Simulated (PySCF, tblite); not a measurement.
# C7H12BNSi: geometry, infrared bands and NMR shifts

Aim: predict the infrared bands and NMR shifts of C7H12BNSi (`C#CC[Si@@](C)(C#N)B(C)C`).

Programs: tblite 0.8.0 and PySCF 2.14.0, with density-fitted response routines of our own. Each step states its level of theory. These are calculated values for one molecule in the gas phase, unless marked as measured. Atoms are numbered from 0 throughout.

### Step 1. The starting structure

22 atoms, charge 0, multiplicity 1; geometry from: force field or distance geometry start.

Bonds of the start (Å): C0–C1 1.20, C1–C2 1.47, C2–Si3 1.89, Si3–C4 1.85, Si3–C5 1.82, C5–N6 1.15, Si3–B7 1.94, B7–C8 1.59, B7–C9 1.59, C0–H10 1.06, C2–H11 1.11, C2–H12 1.09, C4–H13 1.12, C4–H14 1.11, C4–H15 1.11, C8–H16 1.11, C8–H17 1.10, C8–H18 1.12, C9–H19 1.10, C9–H20 1.12, C9–H21 1.11.

### Step 2. Optimising the geometry with GFN2-xTB

Job settings and geometry (Å):

```
{"job": {"kind": "relax", "xc": "GFN2-xTB", "basis": "xTB"}, "charge": 0, "multiplicity": 1}
C      2.603600     1.764800     0.835500
C      2.196100     0.632900     0.811100
C      1.729300    -0.758300     0.804800
Si     0.249200    -0.898700    -0.354000
C      0.760000    -0.454500    -2.077600
C     -0.348500    -2.622500    -0.331600
N     -0.721400    -3.711900    -0.321700
B     -1.175300     0.268100     0.267600
C     -1.777000     0.057100     1.723400
C     -1.718700     1.419200    -0.685300
H      2.937100     2.766100     0.847800
H      1.416000    -1.057600     1.828200
H      2.527200    -1.420800     0.457400
H      1.584300    -1.124600    -2.418200
H     -0.109600    -0.556000    -2.765300
H      1.111900     0.599600    -2.094100
H     -2.204400    -0.958300     1.810700
H     -0.976300     0.180600     2.473300
H     -2.582600     0.805400     1.928700
H     -2.107700     0.975800    -1.617900
H     -0.882000     2.113100    -0.933700
H     -2.521600     1.999800    -0.190100
```

The run is started by

```bash
OMP_NUM_THREADS=1 python probes_run.py task.json out
```

The driver reads the jobs from task.json and runs them one after another.

Log:

```text
step      E/eV     max force
  0    -729.75487    1.800
  1    -729.86300    3.809
  2    -729.89769    2.488
  3    -729.98730    0.544
  4    -730.00578    0.326
  5    -730.02625    1.034
  6    -730.03185    1.627
  7    -730.05107    0.379
  8    -730.06062    0.250
  9    -730.06819    0.383
 10    -730.07255    0.230
 11    -730.07568    0.117
 12    -730.07757    0.131
 13    -730.07919    0.174
 14    -730.08078    0.158
 15    -730.08240    0.100
 16    -730.08401    0.106
 17    -730.08579    0.116
 18    -730.08795    0.161
 19    -730.09037    0.161
 20    -730.09247    0.102
 21    -730.09395    0.082
 22    -730.09505    0.091
 23    -730.09608    0.097
 24    -730.09719    0.087
 25    -730.09830    0.069
 26    -730.09920    0.061
 27    -730.09982    0.053
 28    -730.10032    0.053
 29    -730.10087    0.072
 30    -730.10159    0.088
 31    -730.10241    0.087
 32    -730.10319    0.074
 33    -730.10383    0.073
 34    -730.10432    0.076
 35    -730.10470    0.069
 36    -730.10496    0.048
 37    -730.10514    0.032
 38    -730.10526    0.037
 39    -730.10539    0.042
 40    -730.10551    0.040
 41    -730.10562    0.032
 42    -730.10571    0.028
 43    -730.10579    0.033
 44    -730.10589    0.042
 45    -730.10602    0.047
 46    -730.10616    0.042
 47    -730.10628    0.037
 48    -730.10639    0.037
 49    -730.10651    0.038
 50    -730.10665    0.052
 51    -730.10680    0.051
 52    -730.10691    0.033
 53    -730.10697    0.024
 54    -730.10702    0.015
 55    -730.10710    0.032
 56    -730.10724    0.050
 57    -730.10743    0.057
 58    -730.10765    0.044
 59    -730.10783    0.032
 60    -730.10798    0.029
 61    -730.10814    0.046
 62    -730.10829    0.042
 63    -730.10839    0.019
 64    -730.10846    0.018
 65    -730.10853    0.037
 66    -730.10861    0.044
 67    -730.10867    0.032
 68    -730.10870    0.010
```

Relaxation path: (not every step is listed)

```tsv
step	energy from step 0 (eV)	largest force (eV/Å)
0	0.0000	1.8004
1	-0.1081	3.8093
2	-0.1428	2.4883
3	-0.2324	0.5445
4	-0.2509	0.3262
5	-0.2714	1.0341
6	-0.2770	1.6267
7	-0.2962	0.3786
8	-0.3057	0.2497
13	-0.3243	0.1736
18	-0.3331	0.1612
23	-0.3412	0.0966
28	-0.3455	0.0535
33	-0.3490	0.0725
38	-0.3504	0.0365
43	-0.3509	0.0328
48	-0.3515	0.0367
53	-0.3521	0.0239
58	-0.3528	0.0438
63	-0.3535	0.0193
64	-0.3536	0.0184
65	-0.3537	0.0373
66	-0.3537	0.0440
67	-0.3538	0.0317
68	-0.3538	0.0096
```

Close pairs (by a distance rule), those that changed most:

```tsv
bond	before (Å)	after (Å)	change (Å)
Si3–C5	1.825	1.886	+0.061
Si3–C4	1.852	1.911	+0.060
C2–Si3	1.885	1.937	+0.052
C8–H18	1.119	1.088	-0.031
Si3–B7	1.943	1.973	+0.030
C4–H13	1.116	1.087	-0.029
C1–C2	1.467	1.440	-0.028
C4–H14	1.113	1.086	-0.027
```

The final coordinates are the input of the step that follows.

### Step 3. Harmonic vibrations with GFN2-xTB

Job settings and geometry (Å):

```
{"job": {"kind": "ir", "xc": "GFN2-xTB", "basis": "xTB"}, "charge": 0, "multiplicity": 1}
C      2.654492     1.736058     0.919860
C      2.260877     0.606413     0.862605
C      1.749638    -0.735604     0.762145
Si     0.188649    -0.803521    -0.383512
C      0.798894    -0.550154    -2.177174
C     -0.240256    -2.637894    -0.300551
N     -0.528969    -3.745745    -0.231978
B     -1.282276     0.333611     0.277000
C     -1.862277     0.091735     1.719037
C     -1.820628     1.507079    -0.619921
H      3.030966     2.712217     0.990748
H      1.490557    -1.093145     1.761025
H      2.535955    -1.386520     0.375146
H      1.555705    -1.277819    -2.457414
H     -0.016444    -0.636634    -2.890006
H      1.235875     0.438288    -2.292048
H     -2.170250    -0.944978     1.858396
H     -1.079983     0.259121     2.461724
H     -2.703059     0.727992     1.987240
H     -2.171434     1.132900    -1.582430
H     -1.009855     2.196186    -0.861519
H     -2.626585     2.089800    -0.179222
```

Log:

```text
mode    cm-1     km/mol
  1     -57.0      0.29
  2     -20.1      0.07
  3      20.6      2.31
  4      38.3      4.54
  5      61.9      2.36
  6      67.1      5.80
  7      95.1      5.71
  8     107.5      0.20
  9     117.7      1.82
 10     156.6      4.85
 11     175.2      2.20
 12     242.1      2.58
 13     266.9      1.39
 14     290.5      0.00
 15     310.1      1.68
 16     334.5      3.74
 17     344.8      6.05
 18     380.2      3.85
 19     498.4      1.92
 20     609.1     33.65
 21     613.2     45.87
 22     632.0     28.69
 23     664.8      0.14
 24     689.6     12.19
 25     727.0     19.58
 26     771.1     93.01
 27     813.7     62.69
 28     817.3     28.82
 29     829.2     96.62
 30     857.7     82.55
 31     884.5      0.37
 32    1011.9     23.38
 33    1108.3     42.05
 34    1114.2     26.33
 35    1118.3    114.26
 36    1189.0     17.24
 37    1370.7      4.21
 38    1379.3     66.70
 39    1387.3      6.23
 40    1432.1      2.23
 41    1475.8      0.14
 42    1480.6      4.32
 43    1481.9      2.34
 44    1484.9      4.80
 45    1486.3      1.75
 46    1491.2      1.14
 47    2287.2     41.20
 48    2336.8     64.12
 49    2956.4     30.08
 50    2969.6     21.69
 51    2983.0      3.82
 52    2986.2     28.85
 53    3004.8     17.09
 54    3006.4     14.48
 55    3028.9      4.61
 56    3032.2     77.26
 57    3032.9     13.90
 58    3033.6     31.95
 59    3036.5     11.68
 60    3398.6      2.09
```

Which atoms move in the most intense modes:

```tsv
cm⁻¹	km/mol	atoms
771	93.0	Si3 25 %, C4 16 %, H11 16 %, C2 14 %
814	62.7	H15 44 %, H13 16 %, C4 16 %, H14 12 %
829	96.6	H13 18 %
858	82.5	B7 23 %, H19 17 %, H16 14 %, H17 12 %
1118	114.3	B7 67 %, C9 14 %
1379	66.7	H20 18 %, H19 18 %, H16 15 %, H17 15 %
2337	64.1	C5 57 %, N6 43 %
3032	77.3	H21 47 %, H15 22 %, H18 20 %
```

### Step 4. Nuclear shieldings: PBE0/pcSseg-1

Same as in step 3 but for these lines:

```diff
@@ -1,2 +1,2 @@
-{"job": {"kind": "ir", "xc": "GFN2-xTB", "basis": "xTB"}, "charge": 0, "multiplicity": 1}
+{"job": {"kind": "nmr", "xc": "PBE0", "basis": "pcSseg-1"}, "charge": 0, "multiplicity": 1}
 C      2.654492     1.736058     0.919860
```

With the program's defaults for keys left out, this is: GIAO PBE0/pcSseg-1 NMR shielding, non-relativistic, gas phase.

Log:

```text
coarse grid: 18816 points
cycle   1  E = -642.2226581975  dE =  9.118e-01  |g| = 6.690e-01  |ddm| = 4.383e+00
cycle   2  E = -642.1272577453  dE =  9.540e-02  |g| = 9.363e-01  |ddm| = 1.348e+00
cycle   3  E = -642.3167197220  dE = -1.895e-01  |g| = 3.134e-01  |ddm| = 7.940e-01
cycle   4  E = -642.3381654625  dE = -2.145e-02  |g| = 4.241e-02  |ddm| = 2.019e-01
cycle   5  E = -642.3385390083  dE = -3.735e-04  |g| = 1.301e-02  |ddm| = 4.411e-02
cycle   6  E = -642.3385788963  dE = -3.989e-05  |g| = 4.528e-03  |ddm| = 1.692e-02
cycle   7  E = -642.3385831164  dE = -4.220e-06  |g| = 2.002e-03  |ddm| = 4.528e-03
final grid: 177048 points
cycle   8  E = -642.3950322110  dE = -4.465e-05  |g| = 9.546e-03  |ddm| = 4.286e-02
cycle   9  E = -642.3950188107  dE =  1.340e-05  |g| = 1.213e-02  |ddm| = 1.707e-02
cycle  10  E = -642.3950528356  dE = -3.402e-05  |g| = 3.248e-03  |ddm| = 1.004e-02
cycle  11  E = -642.3950554760  dE = -2.640e-06  |g| = 3.383e-04  |ddm| = 2.401e-03
cycle  12  E = -642.3950554940  dE = -1.800e-08  |g| = 2.031e-04  |ddm| = 3.927e-04
cycle  13  E = -642.3950555011  dE = -7.102e-09  |g| = 9.174e-05  |ddm| = 1.596e-04
cycle  14  E = -642.3950555031  dE = -1.924e-09  |g| = 1.267e-05  |ddm| = 7.526e-05
cycle  15  E = -642.3950555031  dE = -3.206e-11  |g| = 3.684e-06  |ddm| = 1.455e-05
converged SCF energy = -642.3950555031

GIAO shielding tensors (ppm)
atom      isotropic    diamagn.    paramagn.     s11        s22        s33       span
  0 C      112.900     258.744    -145.843     38.049     44.443    256.208    218.159
  1 C      101.402     263.130    -161.728      1.463      8.462    294.280    292.817
  2 C      179.208     255.524     -76.316    170.949    175.934    190.742     19.793
  3 Si     401.879     881.286    -479.407    345.143    391.852    468.642    123.499
  4 C      191.270     254.544     -63.274    188.292    191.362    194.157      5.865
  5 C       59.608     264.304    -204.696    -58.347    -52.749    289.921    348.268
  6 N      -93.023     338.722    -431.745   -287.532   -281.364    289.827    577.359
  7 B       -6.627     194.807    -201.434    -81.962    -66.342    128.422    210.384
  8 C      163.397     254.296     -90.899    133.197    176.705    180.288     47.091
  9 C      160.340     254.493     -94.153    127.602    175.618    177.802     50.200
 10 H       30.532      34.875      -4.344     24.956     25.378     41.261     16.306
 11 H       29.636      30.131      -0.494     25.057     28.417     35.434     10.377
 12 H       29.717      27.857       1.861     25.123     28.460     35.569     10.445
 13 H       31.196      29.562       1.633     26.725     28.586     38.276     11.552
 14 H       31.278      30.877       0.401     27.057     28.267     38.511     11.455
 15 H       31.089      32.337      -1.248     27.027     28.714     37.528     10.501
 16 H       29.853      31.085      -1.232     25.424     29.845     34.292      8.868
 17 H       30.277      32.130      -1.853     26.044     30.100     34.687      8.643
 18 H       29.863      30.788      -0.925     26.395     28.696     34.499      8.103
 19 H       30.170      31.461      -1.291     25.626     30.418     34.466      8.840
 20 H       30.287      32.871      -2.585     26.354     30.309     34.198      7.844
 21 H       29.811      31.069      -1.258     26.351     28.672     34.409      8.057
```

Run time: 1.8 min. Hardware: 1 thread of Arm Neoverse N1, shared host; peak memory 1.1 GiB.

Shifts follow as δ = σ(reference) − σ, with reference shieldings (ppm) from runs at the same level and on the same kind of geometry: ¹H TMS 31.72, ¹³C TMS 186.9, ²⁹Si TMS 349.2, ¹⁵N NH3 267.7, ¹¹B BF3·OEt2 100.1. The references are single molecules in the gas phase, so shifts against H2O, NH3, PH3, H3PO4 or CFCl3 are not on the usual liquid scales and can be off by tens of ppm. Atoms listed in one row are averaged.

```tsv
atoms	environment	σ (ppm)	δ (ppm)	δ scaled to CDCl3
C5	nitrile carbon	59.6	127.3	122.3
C1	alkyne carbon	101.4	85.5	81.6
C0	terminal alkyne carbon	112.9	74.0	70.3
C8, C9	methyl carbon bonded to B	161.9	25.1	22.5
C2	propargylic sp3 CH2 bonded to Si	179.2	7.7	5.6
C4	methyl carbon bonded to Si	191.3	-4.3	-6.2
H11	hydrogen on a propargylic sp3 CH2 bonded to Si	29.64	2.08	2.07
H12	hydrogen on a propargylic sp3 CH2 bonded to Si	29.72	2.00	1.99
H16, H17, H18, H19, H20, H21	hydrogen on a methyl carbon bonded to B	30.04	1.67	1.68
H10	hydrogen on a terminal alkyne carbon	30.53	1.19	1.22
H13, H14, H15	hydrogen on a methyl carbon bonded to Si	31.19	0.53	0.60
Si3	silicon bonded to 3 C, B	401.9	-52.7	–
N6	nitrile nitrogen	-93.0	360.8	–
B7	boron bonded to 2 C, Si	-6.6	106.7	–
```

The scaled column applies a straight-line fit of computed shieldings to shifts measured in CDCl3 (root-mean-square error 0.16 ppm for H, 1.9 ppm for C).

The run also stored atomic charges by several schemes (e):

```tsv
atoms	Mulliken	IAO	Hirshfeld	ESP fit
C0	-0.38	-0.27	-0.13	-0.56
C1	0.14	-0.03	-0.04	0.15
C2	-0.45	-0.53	-0.14	-0.43
Si3	0.93	0.90	0.37	0.48
C4	-0.61	-0.70	-0.21	-0.61
C5	-0.22	-0.15	-0.04	0.10
N6	-0.22	-0.22	-0.22	-0.39
B7	0.15	0.10	0.15	0.52
C8, C9	-0.52	-0.56	-0.19	-0.65
```

Mayer bond orders: C0–C1 2.53, C1–C2 1.12, C2–Si3 0.89, Si3–C4 1.01, Si3–C5 0.77, C5–N6 2.92, Si3–B7 0.91, B7–C8 1.06, B7–C9 1.07.

### Step 5. Summary of results

| quantity | value |
| --- | --- |
| strongest single infrared mode (GFN2-xTB) | 1118 cm⁻¹, 114 km/mol |
| zero-point energy (GFN2-xTB) | 105.1 kcal/mol |
| ¹³C shifts against TMS (PBE0/pcSseg-1, means over atoms taken as alike) | 127.3, 85.5, 74.0, 25.1, 7.7, -4.3 ppm |
| ¹H shifts against TMS (PBE0/pcSseg-1, means over atoms taken as alike) | 2.08, 2.00, 1.67, 1.19, 0.53 ppm |
| ²⁹Si shifts against TMS (PBE0/pcSseg-1) | -52.7 ppm |
| ¹⁵N shifts against NH3 (PBE0/pcSseg-1) | 360.8 ppm |
| ¹¹B shifts against BF3·OEt2 (PBE0/pcSseg-1) | 106.7 ppm |

Relaxing lowered the energy by 0.354 eV in 68 steps; the close pair that moved most is Si3–C5, from 1.825 to 1.886 Å. The lowest mode is imaginary (57i cm⁻¹), so the xTB geometry is not a minimum. The strongest single mode, at 1118 cm⁻¹, moves mainly B7. GFN2-xTB is a fitted tight-binding method: band positions and strengths are rough. Its intensities can rank the bands wrongly. At PBE0/pcSseg-1: The largest span, 577 ppm, is at N6, where the paramagnetic term is -432 ppm.
